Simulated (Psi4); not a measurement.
# GaH2I (SMILES [GaH2][I]) at TPSSh/def2-SVPD (core potential), part 2 of 2

Psi4 1.11. The steps go on from the part before.

## 3. The doublet cation: the energy at UTPSSh/def2-SVPD (core potential)

Contents of gah2i.dat:

```
memory 1600 mb

molecule m {
  1 2
  Ga    -0.241800     0.031600    -0.115700
  I      2.012900    -0.379900     0.860000
  H     -1.396100    -0.855100     0.440200
  H     -0.319500     1.143100    -1.204900
  units angstrom
  symmetry c1
}

set {
  reference            uks
  puream               true
  e_convergence        1e-09
  d_convergence        1e-08
  scf_type             pk
  dft_radial_points    99
  dft_spherical_points 590
  maxiter              200
}

energy_value, wavefunction = energy("tpssh/def2-SVPD", return_wfn=True)
oeprop(wavefunction, "QUADRUPOLE", "DIPOLE", "LOWDIN_CHARGES")
print_variables()
```

The run is started by

```console
$ psi4 -i gah2i.dat -o gah2i.out -n 1
```

gah2i.out:

```text
Psi4 1.11 release

   => Loading Basis Set <=

    Name: DEF2-SVPD
    Role: ORBITAL
    Keyword: BASIS

    !!!  WARNING: ECP capability is in beta. Please check occupations closely.  !!!

         ---------------------------------------------------------
                                   SCF
                              UKS Reference
                        1 Threads,   1525 MiB Core
         ---------------------------------------------------------

  ==> Geometry <==

    Molecular point group: c1
    Full point group: C1

    Geometry (in Angstrom), charge = 1, multiplicity = 2:

       Center              X                  Y                   Z               Mass
    ------------   -----------------  -----------------  -----------------  -----------------
         GA          -1.439959922729     0.262803954352    -0.623128139603    68.925573500000
         I            0.814740077271    -0.148696045648     0.352571860397   126.904471900000
         H           -2.594259922729    -0.623896045648    -0.067228139603     1.007825032230
         H           -1.517659922729     1.374303954352    -1.712328139603     1.007825032230

  Running in c1 symmetry.

  Rotational constants: A =      4.25713  B =      0.05860  C =      0.05781 [cm^-1]
  Rotational constants: A = 127625.54318  B =   1756.86481  C =   1733.00860 [MHz]
  Nuclear repulsion =  193.514865628675466

  Charge       = 1
  Multiplicity = 2
  Electrons    = 57
  Nalpha       = 29
  Nbeta        = 28

  ==> Algorithm <==

  SCF Algorithm Type is PK.
  DIIS enabled.
  MOM disabled.
  Fractional occupation disabled.
  Guess Type is SAD.
  Energy threshold   = 1.00e-09
  Density threshold  = 1.00e-08
  Integral threshold = 1.00e-12

  ==> Primary Basis <==

  Basis Set: DEF2-SVPD
    Blend: DEF2-SVPD
    Number of shells: 35
    Number of basis functions: 89
    Number of Cartesian functions: 96
    Spherical Harmonics?: true
    Max angular momentum: 2

  Core potential: DEF2-SVPD
    Number of shells: 4
    Number of ECP primitives: 29
    Number of ECP core electrons: 28
    Max angular momentum: 3

  ==> DFT Potential <==

   => LibXC <=

    Version 7.1.2

   => Composite Functional: TPSSH <=

    TPSSh Hyb-GGA Exchange-Correlation Functional

    Deriv               =              1
    GGA                 =           TRUE
    Meta                =           TRUE

    Exchange Hybrid     =           TRUE
    MP2 Hybrid          =          FALSE

   => Exchange Functionals <=

    0.9000   Tao, Perdew, Staroverov & Scuseria

   => Exact (HF) Exchange <=

    0.1000               HF

   => Correlation Functionals <=

    1.0000   Tao, Perdew, Staroverov & Scuseria

   => LibXC Density Thresholds  <==

    XC_HYB_MGGA_XC_TPSSH:  1.00E-15

   => Molecular Quadrature <=

    Radial Scheme          =       TREUTLER
    Pruning Scheme         =           NONE
    Nuclear Scheme         =       TREUTLER

    Blocking Scheme        =         OCTREE
    BS radius alpha        =              1
    Pruning alpha          =              1
    Radial Points          =             99
    Spherical Points       =            590
    Total Points           =         224355
    Total Blocks           =           1748
    Max Points             =            256
    Max Functions          =             88
    Weights Tolerance      =       1.00E-15

  ==> Integral Setup <==

  Using in-core PK algorithm.
   Calculation information:
      Number of atoms:                   4
      Number of AO shells:              35
      Number of primitives:             70
      Number of atomic orbitals:        96
      Number of basis functions:        89

      Integral cutoff                 1.00e-12
      Number of threads:                 1

  Performing in-core PK
  Using 16044030 doubles for integral storage.
  We computed 192633 shell quartets total.
  Whereas there are 198765 unique shell quartets.

  ==> DiskJK: Disk-Based J/K Matrices <==

    J tasked:                  Yes
    K tasked:                  Yes
    wK tasked:                  No
    Memory [MiB]:              478
    Schwarz Cutoff:          1E-12

  Cached 50.0% of DFT collocation blocks in 0.587 [GiB].

  Minimum eigenvalue in the overlap matrix is 2.7114432134E-03.
  Reciprocal condition number of the overlap matrix is 4.8134607958E-04.
    Using symmetric orthogonalization.

  ==> Pre-Iterations <==

  SCF Guess: Superposition of Atomic Densities via on-the-fly atomic UHF (no occupation information).

   -------------------------
    Irrep   Nso     Nmo
   -------------------------
     A         89      89
   -------------------------
    Total      89      89
   -------------------------

  ==> Iterations <==

                        Total Energy        Delta E     RMS |[F,P]|

   @UKS iter SAD: -2218.29386818700323   -2.21829e+03   0.00000e+00
   @UKS iter   1: -2220.98415838628171   -2.69029e+00   2.93531e-02 ADIIS/DIIS
   @UKS iter   2: -2201.99233223644296    1.89918e+01   1.07140e-01 ADIIS
   @UKS iter   3: -2221.42216584486641   -1.94298e+01   2.23642e-02 ADIIS/DIIS
   @UKS iter   4: -2222.60177219338129   -1.17961e+00   8.99626e-03 ADIIS/DIIS
   @UKS iter   5: -2223.02335731546054   -4.21585e-01   2.92788e-03 ADIIS/DIIS
   @UKS iter   6: -2223.08201564473984   -5.86583e-02   8.42764e-04 ADIIS/DIIS
   @UKS iter   7: -2223.08714746580654   -5.13182e-03   2.06219e-04 ADIIS/DIIS
   @UKS iter   8: -2223.08741123950676   -2.63774e-04   1.04775e-04 ADIIS/DIIS
   @UKS iter   9: -2223.08750001898215   -8.87795e-05   1.11798e-05 DIIS
   @UKS iter  10: -2223.08750106515708   -1.04617e-06   6.92663e-06 DIIS
   @UKS iter  11: -2223.08750152177117   -4.56614e-07   1.03874e-06 DIIS
   @UKS iter  12: -2223.08750153169603   -9.92486e-09   9.07466e-07 DIIS
   @UKS iter  13: -2223.08750153942947   -7.73343e-09   8.93635e-08 DIIS
   @UKS iter  14: -2223.08750153949586   -6.63931e-11   3.64783e-08 DIIS
   @UKS iter  15: -2223.08750153950677   -1.09139e-11   1.50187e-08 DIIS
   @UKS iter  16: -2223.08750153950996   -3.18323e-12   3.03857e-09 DIIS
  Energy and wave function converged.

  ==> Post-Iterations <==

   Electrons on quadrature grid:
      Nalpha   =   28.9999998252 ; deviation = -1.748e-07
      Nbeta    =   27.9999998240 ; deviation = -1.760e-07
      Ntotal   =   56.9999996493 ; deviation = -3.507e-07

   @Spin Contamination Metric:   3.813077607E-03
   @S^2 Expected:                7.500000000E-01
   @S^2 Observed:                7.538130776E-01
   @S   Expected:                5.000000000E-01
   @S   Observed:                5.000000000E-01

    Orbital Energies [Eh]
    ---------------------

    Alpha Occupied:

       1A   -372.513470     2A    -45.972070     3A    -40.709643
       4A    -40.707350     5A    -40.705432     6A     -7.032790
       7A     -5.686745     8A     -5.072216     9A     -5.061980
      10A     -5.053835    11A     -3.972427    12A     -3.966477
      13A     -3.960518    14A     -2.145851    15A     -2.144274
      16A     -2.137319    17A     -2.129343    18A     -2.128566
      19A     -1.037634    20A     -1.033863    21A     -1.029103
      22A     -1.028709    23A     -1.028691    24A     -0.938337
      25A     -0.665435    26A     -0.557670    27A     -0.544090
      28A     -0.517674    29A     -0.513018

    Alpha Virtual:

      30A     -0.278132    31A     -0.245562    32A     -0.164344
      33A     -0.141409    34A     -0.141147    35A     -0.113605
      36A     -0.096463    37A     -0.095580    38A     -0.093384
      39A     -0.088178    40A     -0.081985    41A     -0.068897
      42A     -0.041557    43A     -0.040363    44A     -0.009809
      45A      0.001836    46A      0.026680    47A      0.041766
      48A      0.046751    49A      0.058503    50A      0.060942
      51A      0.113029    52A      0.120421    53A      0.128516
      54A      0.144883    55A      0.147154    56A      0.182411
      57A      0.254378    58A      0.254407    59A      0.254524
      60A      0.340021    61A      0.340282    62A      0.344206
      63A      0.350080    64A      0.359696    65A      0.364513
      66A      0.366687    67A      0.405917    68A      0.426073
      69A      0.448265    70A      0.472728    71A      0.522039
      72A      0.635975    73A      0.763459    74A      0.780869
      75A      1.489218    76A      1.519274    77A      1.531056
      78A      1.544803    79A      1.641540    80A      1.679179
      81A      1.876204    82A      1.900277    83A      1.965734
      84A      2.209046    85A      2.250344    86A     18.534491
      87A     18.591670    88A     19.034391    89A     55.966255

    Beta Occupied:

       1A   -372.513522     2A    -45.971814     3A    -40.709566
       4A    -40.707101     5A    -40.705068     6A     -7.029636
       7A     -5.686367     8A     -5.065500     9A     -5.060762
      10A     -5.052592    11A     -3.972419    12A     -3.966016
      13A     -3.959771    14A     -2.139171    15A     -2.138700
      16A     -2.131762    17A     -2.128232    18A     -2.126856
      19A     -1.037301    20A     -1.033985    21A     -1.028582
      22A     -1.028479    23A     -1.027165    24A     -0.912170
      25A     -0.656194    26A     -0.531730    27A     -0.523012
      28A     -0.502271

    Beta Virtual:

      29A     -0.451916    30A     -0.278319    31A     -0.236765
      32A     -0.159007    33A     -0.138100    34A     -0.129220
      35A     -0.104996    36A     -0.091942    37A     -0.090067
      38A     -0.090015    39A     -0.081688    40A     -0.071316
      41A     -0.067135    42A     -0.034151    43A     -0.032194
      44A     -0.008000    45A      0.002868    46A      0.030845
      47A      0.044021    48A      0.052311    49A      0.059958
      50A      0.068321    51A      0.116942    52A      0.122319
      53A      0.134648    54A      0.146647    55A      0.151319
      56A      0.185420    57A      0.254973    58A      0.260493
      59A      0.264607    60A      0.343211    61A      0.348704
      62A      0.348769    63A      0.362461    64A      0.380469
      65A      0.380578    66A      0.380826    67A      0.419215
      68A      0.429886    69A      0.452614    70A      0.484217
      71A      0.528112    72A      0.644267    73A      0.775491
      74A      0.795669    75A      1.503953    76A      1.533455
      77A      1.544964    78A      1.557075    79A      1.650430
      80A      1.685914    81A      1.875493    82A      1.900524
      83A      1.965800    84A      2.212987    85A      2.255770
      86A     18.536907    87A     18.602241    88A     19.036712
      89A     55.968229

    Final Occupation by Irrep:
              A
    DOCC [    28 ]
    SOCC [     1 ]
    NA   [    29 ]
    NB   [    28 ]

  @UKS Final Energy: -2223.08750153950996

   => Energetics <=

    Nuclear Repulsion Energy =            193.5148656286754658
    One-Electron Energy =               -3574.1149393350324317
    Two-Electron Energy =                1245.6260312762522062
    DFT Exchange-Correlation Energy =     -88.1134591094048858
    Empirical Dispersion Energy =           0.0000000000000000
    VV10 Nonlocal Energy =                  0.0000000000000000
    Total Energy =                      -2223.0875015395095033

  UHF NO Occupations:
  HONO-2 :   27  A 1.9994752
  HONO-1 :   28  A 1.9993383
  HONO-0 :   29  A 1.0000000
  LUNO+0 :   30  A 0.0006617
  LUNO+1 :   31  A 0.0005248
  LUNO+2 :   32  A 0.0004881
  LUNO+3 :   33  A 0.0001163

Computation Completed

Properties will be evaluated at   0.000000,   0.000000,   0.000000 [a0]

Properties computed using the SCF density matrix

 Multipole Moments:

 ------------------------------------------------------------------------------------
     Multipole            Electronic (a.u.)      Nuclear  (a.u.)        Total (a.u.)
 ------------------------------------------------------------------------------------

 L = 1.  Multiply by 2.5417464519 to convert [e a0] to [Debye]
 Dipole X            :         52.9529105          -53.6345386           -0.6816281
 Dipole Y            :         -9.6642230            9.7886478            0.1244249
 Dipole Z            :         22.9151119          -23.2100549           -0.2949430
 Magnitude           :                                                    0.7530536

 ------------------------------------------------------------------------------------

	total time  =         47 seconds =       0.78 minutes

Properties will be evaluated at   0.000000,   0.000000,   0.000000 [a0]
OEProp: No title given, name of density matrix used for the following properties is 'SCF alpha density'

 Multipole Moments:

 ------------------------------------------------------------------------------------
     Multipole            Electronic (a.u.)      Nuclear  (a.u.)        Total (a.u.)
 ------------------------------------------------------------------------------------

 L = 1.  Multiply by 2.5417464519 to convert [e a0] to [Debye]
 Dipole X            :         52.9529105          -53.6345386           -0.6816281
 Dipole Y            :         -9.6642230            9.7886478            0.1244249
 Dipole Z            :         22.9151119          -23.2100549           -0.2949430
 Magnitude           :                                                    0.7530536

 L = 2.  Multiply by 1.3450342976 to convert [e a0^2] to [Debye ang]
 Quadrupole XX       :       -342.9686794          321.0620578          -21.9066215
 Quadrupole XY       :         53.2515172          -54.3770871           -1.1255699
 Quadrupole XZ       :       -131.9897324          134.8797102            2.8899777
 Quadrupole YY       :        -46.1917342           17.7544914          -28.4372428
 Quadrupole YZ       :         30.2953177          -31.0630635           -0.7677459
 Quadrupole ZZ       :        -92.0220203           64.5691703          -27.4528500
 Traceless XX        :       -182.5745347          186.6001513            4.0256166
 Traceless YY        :        114.2024104         -116.7074151           -2.5050047
 Traceless ZZ        :         68.3721243          -69.8927362           -1.5206119

 ------------------------------------------------------------------------------------
  Lowdin Charges: (a.u.)
   Center  Symbol    Alpha    Beta     Spin     Total
       1    GA    15.30738 15.22868  0.07870  0.46394
       2     I    12.54479 11.77577  0.76902  0.67945
       3     H     0.57392  0.49779  0.07613 -0.07170
       4     H     0.57392  0.49777  0.07615 -0.07168

  Total alpha = 29.00000, Total beta = 28.00000, Total charge =  1.00000

  Variable Map:
  ----------------------------------------------------------------------------
  "CURRENT ENERGY"              =>   -2223.087501539510
  "CURRENT REFERENCE ENERGY"    =>   -2223.087501539510
  "DD SOLVATION ENERGY"         =>       0.000000000000
  "DFT FUNCTIONAL TOTAL ENERGY" =>   -2223.087501539510
  "DFT TOTAL ENERGY"            =>   -2223.087501539510
  "DFT VV10 ENERGY"             =>       0.000000000000
  "DFT XC ENERGY"               =>     -88.113459109405
  "GRID ELECTRONS ALPHA"        =>      28.999999825249
  "GRID ELECTRONS BETA"         =>      27.999999824011
  "GRID ELECTRONS TOTAL"        =>      56.999999649261
  "NUCLEAR REPULSION ENERGY"    =>     193.514865628675
  "ONE-ELECTRON ENERGY"         =>   -3574.114939335032
  "PCM POLARIZATION ENERGY"     =>       0.000000000000
  "PE ENERGY"                   =>       0.000000000000
  "SCF ITERATION ENERGY"        =>   -2223.087501539510
  "SCF ITERATIONS"              =>      16.000000000000
  "SCF TOTAL ENERGY"            =>   -2223.087501539510
  "TWO-ELECTRON ENERGY"         =>    1245.626031276252
  "XC GRID RADIAL POINTS"       =>      99.000000000000
  "XC GRID SPHERICAL POINTS"    =>     590.000000000000
  "XC GRID TOTAL POINTS"        =>  224355.000000000000

  Array Variable Map:
  ----------------------------------------------------------------------------
  "CURRENT DIPOLE"              =>      -0.681628078932 ... -0.294943013183 1 by 3
  "DIPOLE"                      =>      -0.681628078932 ... -0.294943013183 1 by 3
  "QUADRUPOLE"                  =>     -21.906621525953 ... -27.452849953193 1 by 6
  "SCF DIPOLE"                  =>      -0.681628078932 ... -0.294943013183 1 by 3
  "SCF TOTAL ENERGIES"          =>   -2218.293868187003 ... -2223.087501539510 1 by 17

    Psi4 run time: 0:00:47.73
```

Run time: 49 s. Hardware: 1 thread of Intel Xeon Platinum 8375C at 2.90GHz (Ice Lake), shared host; peak memory 0.95 GiB.

## 4. What came out

This closing draws on all 2 parts.

At TPSSh/def2-SVPD (core potential):

| quantity | value |
| --- | --- |
| singlet GaH2I: total energy | -2223.44122 Eh |
| singlet GaH2I: dipole moment | 1.45 D |
| singlet GaH2I: HOMO energy | -6.90 eV |
| singlet GaH2I: LUMO energy | -2.35 eV |
| singlet GaH2I: HOMO–LUMO gap | 4.55 eV |
| singlet GaH2I: largest force on an atom | 0.162 eV/Å |
| doublet cation: total energy | -2223.08750 Eh |
| doublet cation: HOMO energy (highest over α and β) | -13.67 eV |
| doublet cation: LUMO energy (lowest over α and β) | -12.30 eV |
| doublet cation: ⟨S²⟩ | 0.754 |
| vertical ionisation energy (to the doublet cation) | 9.625 eV |

The vertical ionisation energy comes to 9.63 eV (929 kJ/mol). −ε(HOMO) before ionisation, 6.90 eV, is 2.72 eV below this ionisation energy.
